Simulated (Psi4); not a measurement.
# CH2InN (InH2(CN)), run twice

Aim: a single-point energy of CH2InN (InH2(CN)) at USCS-OMP2/DZVP.

The calculation is run with Psi4 1.11.

### Step 1. The system as given

CH2InN: 5 atoms, total charge 0, spin state singlet. As SMILES, `[H][In]([H])[C]#N`. The shape comes from GFN2-xTB, which is rough for such elements, and wasn't checked as a minimum.

Bond lengths: In1–C4 2.171 Å, C4–N5 1.147 Å, In1–H2 1.725 Å, In1–H3 1.725 Å. Angles: In1–C4–N5 179.1°, H2–In1–C4 117.2°, H3–In1–C4 117.5°, H2–In1–H3 125.4°.

### Step 2. First attempt

job.dat

```
memory 1600 MB

molecule molecule1 {
  0 1
  In     0.388840     0.677450     0.001560
  H      2.110710     0.593290     0.054450
  H     -0.539050     2.131330    -0.025030
  C     -0.695170    -1.203410    -0.018850
  N     -1.265330    -2.198670    -0.012130
  units angstrom
}

set basis DZVP
set reference uhf
set scf_type direct
set mp2_type conv
set num_frozen_docc 31

energy_value, wavefunction = energy('scs-omp2', return_wfn=True)
```

On the command line:

```console
$ psi4 -n 1 job.dat job.out
```

job.out:

```text
Psi4 1.11 release

   => Loading Basis Set <=

    Name: DZVP
    Role: ORBITAL
    Keyword: BASIS

         ---------------------------------------------------------
                                   SCF
                              UHF Reference
                        1 Threads,   1525 MiB Core
         ---------------------------------------------------------

  ==> Geometry <==

    Molecular point group: c1
    Full point group: C1

    Geometry (in Angstrom), charge = 0, multiplicity = 1:

       Center              X                  Y                   Z               Mass
    ------------   -----------------  -----------------  -----------------  -----------------
         IN           0.247486340878     0.430053762519     0.002869499132   114.903878776000
         H            1.969356340878     0.345893762519     0.055759499132     1.007825032230
         H           -0.680403659122     1.883933762519    -0.023720500868     1.007825032230
         C           -0.836523659122    -1.450806237481    -0.017540500868    12.000000000000
         N           -1.406683659122    -2.446066237481    -0.010820500868    14.003074004430

  Running in c1 symmetry.

[... 86 lines left out ...]
   @DF-UHF iter SAD: -5828.64389843472782   -5.82864e+03   0.00000e+00
[... 3 lines left out ...]
   @DF-UHF iter   4: -5832.85881291802434   -6.73771e-03   4.01316e-04 ADIIS/DIIS
[... 3 lines left out ...]
   @DF-UHF iter   8: -5832.85938264434935   -8.98499e-08   5.03718e-07 DIIS
[... 3 lines left out ...]
   @DF-UHF iter  12: -5832.85938264577726    2.72848e-12   3.57684e-09 DIIS
[... 15 lines left out ...]
   @UHF iter  15: -5832.85954407479767   -8.12179e-10   2.36808e-07 DIIS
[... 3 lines left out ...]
  Energy and wave function converged.
[... 6 lines left out ...]
   @S   Expected:                0.000000000E+00
[... 48 lines left out ...]
    Nuclear Repulsion Energy =            179.5765346822165611
[... 26 lines left out ...]
 Dipole X            :          3.6123402           -2.7403753            0.8719648
[... 35 lines left out ...]
  CCL_ENERGY                    => (empty)
[... 55 lines left out ...]
  MAX_MOGRAD_CONVERGENCE        => (empty)
[... 52 lines left out ...]
  R_CONVERGENCE                 => (empty)
[... 18 lines left out ...]
 ==============================================================================
 ==============================================================================
 ==============================================================================

                             OMP2 (OO-MP2)

 ==============================================================================
 ==============================================================================
 ==============================================================================

	For this energy convergence, default RMS orbital gradient is:     3.16e-07
	For this energy convergence, default MAX orbital gradient is:     2.00e-06
	MO spaces per irreps...

	IRREP   FC   AOCC  BOCC  AVIR    BVIR  FV
	==========================================
	   A    31     1     1    36     36     0
	==========================================

RuntimeError: Frozen core/virtual not implemented in Orbital-optimized methods

Printing out the relevant lines from the Psithon --> Python processed input file:
    core.set_global_option("BASIS", "DZVP")
    core.set_global_option("REFERENCE", "uhf")
    core.set_global_option("SCF_TYPE", "direct")
    core.set_global_option("MP2_TYPE", "conv")
    core.set_global_option("NUM_FROZEN_DOCC", 31)
--> energy_value, wavefunction = energy('scs-omp2', return_wfn=True)

!-------------------------------------------------------------------!
!                                                                   !
!  Frozen core/virtual not implemented in Orbital-optimized methods !
!                                                                   !
!-------------------------------------------------------------------!

    Psi4 run time: 0:00:03.86
```

Run time: 4.8 s. Hardware: 1 thread of Intel Xeon 6975P-C (Granite Rapids), shared host; peak memory 0.21 GiB.

### Step 3. What went wrong

The program broke off before the end.

The telling line is `RuntimeError: Frozen core/virtual not implemented in Orbital-optimized methods`. Among its listed settings the sound run differs in this, and the input shows the rest: frozen core orbitals 0 in place of 31.

### Step 4. The mended input

calc.in

```
memory 1.6 GB

molecule system {
  0 1
  In     0.388840     0.677450     0.001560
  H      2.110710     0.593290     0.054450
  H     -0.539050     2.131330    -0.025030
  C     -0.695170    -1.203410    -0.018850
  N     -1.265330    -2.198670    -0.012130
  units angstrom
}

set {
  basis     DZVP
  reference uhf
  scf_type  direct
  mp2_type  conv
}

energy('scs-omp2')
```

On the command line:

```console
$ psi4 -n 1 calc.in calc.out
```

calc.out:

```text
[...]
  Running in c1 symmetry.
[...]
  Nuclear repulsion =  179.576534682216561
[...]
  Multiplicity = 1
[...]
  Nalpha       = 32
  Nbeta        = 32
[...]
    Number of basis functions: 68
[...]
   @DF-UHF iter   1: -5832.49589394236682   -3.85200e+00   1.06323e-02 DIIS/ADIIS
[...]
   @UHF iter  18: -5832.85954407494683    0.00000e+00   2.56194e-09 DIIS
[...]
   @S^2 Observed:               -6.394884622E-14
[...]
    Orbital Energies [Eh]
    ---------------------
    Alpha Occupied:
       1A   -997.886448     2A   -149.463617     3A   -139.306686
       4A   -139.305200     5A   -139.304955     6A    -29.702413
       7A    -25.473793     8A    -25.468362     9A    -25.467595
      10A    -17.696175    11A    -17.695065    12A    -17.694111
      13A    -17.690034    14A    -17.689989    15A    -15.567280
      16A    -11.246438    17A     -5.060378    18A     -3.598958
      19A     -3.592224    20A     -3.591604    21A     -1.210776
      22A     -1.150363    23A     -1.143834    24A     -1.141945
      25A     -1.141552    26A     -1.140414    27A     -0.659837
      28A     -0.558530    29A     -0.490349    30A     -0.476423
      31A     -0.467700    32A     -0.439732
[...]
  @UHF Final Energy: -5832.85954407494683
   => Energetics <=
    Nuclear Repulsion Energy =            179.5765346822165611
    One-Electron Energy =               -8399.8265997469534341
    Two-Electron Energy =                2387.3905209897884561
    Total Energy =                      -5832.8595440749477348
  UHF NO Occupations:
  HONO-2 :   30  A 2.0000000
  HONO-1 :   31  A 2.0000000
[...]
 Multipole Moments:
 ------------------------------------------------------------------------------------
     Multipole            Electronic (a.u.)      Nuclear  (a.u.)        Total (a.u.)
 ------------------------------------------------------------------------------------
 L = 1.  Multiply by 2.5417464519 to convert [e a0] to [Debye]
 Dipole X            :          3.6123402           -2.7403753            0.8719648
 Dipole Y            :          6.2938411           -4.7712546            1.5225865
 Dipole Z            :          0.0144767           -0.0157642           -0.0012875
 Magnitude           :                                                    1.7545922
[...]
	SCS-MP2 Total Energy (a.u.)        : -5833.19187406885885
	SOS-MP2 Total Energy (a.u.)        : -5833.18812109541068
[...]
	MP2 Total Energy (a.u.)            : -5833.20556933542503
[...]
	SCS-OMP2 Total Energy (a.u.)       : -5833.19714316118097
	SOS-OMP2 Total Energy (a.u.)       : -5833.16677140257070
[...]
	OMP2 Total Energy (a.u.)           : -5833.20556933554326
[...]
```

Wall time 34 s (1 thread of Intel Xeon 6975P-C (Granite Rapids), shared host); peak memory 0.31 GiB.

### Step 5. Summary of results

At USCS-OMP2/DZVP:

```
                             quantity           value
                         total energy  -5833.19714 Eh
  HOMO energy (Hartree–Fock orbitals)       -11.97 eV
  LUMO energy (Hartree–Fock orbitals)        -0.18 eV
HOMO–LUMO gap (Hartree–Fock orbitals)        11.79 eV
                   correlation energy      -337.6 mEh
```
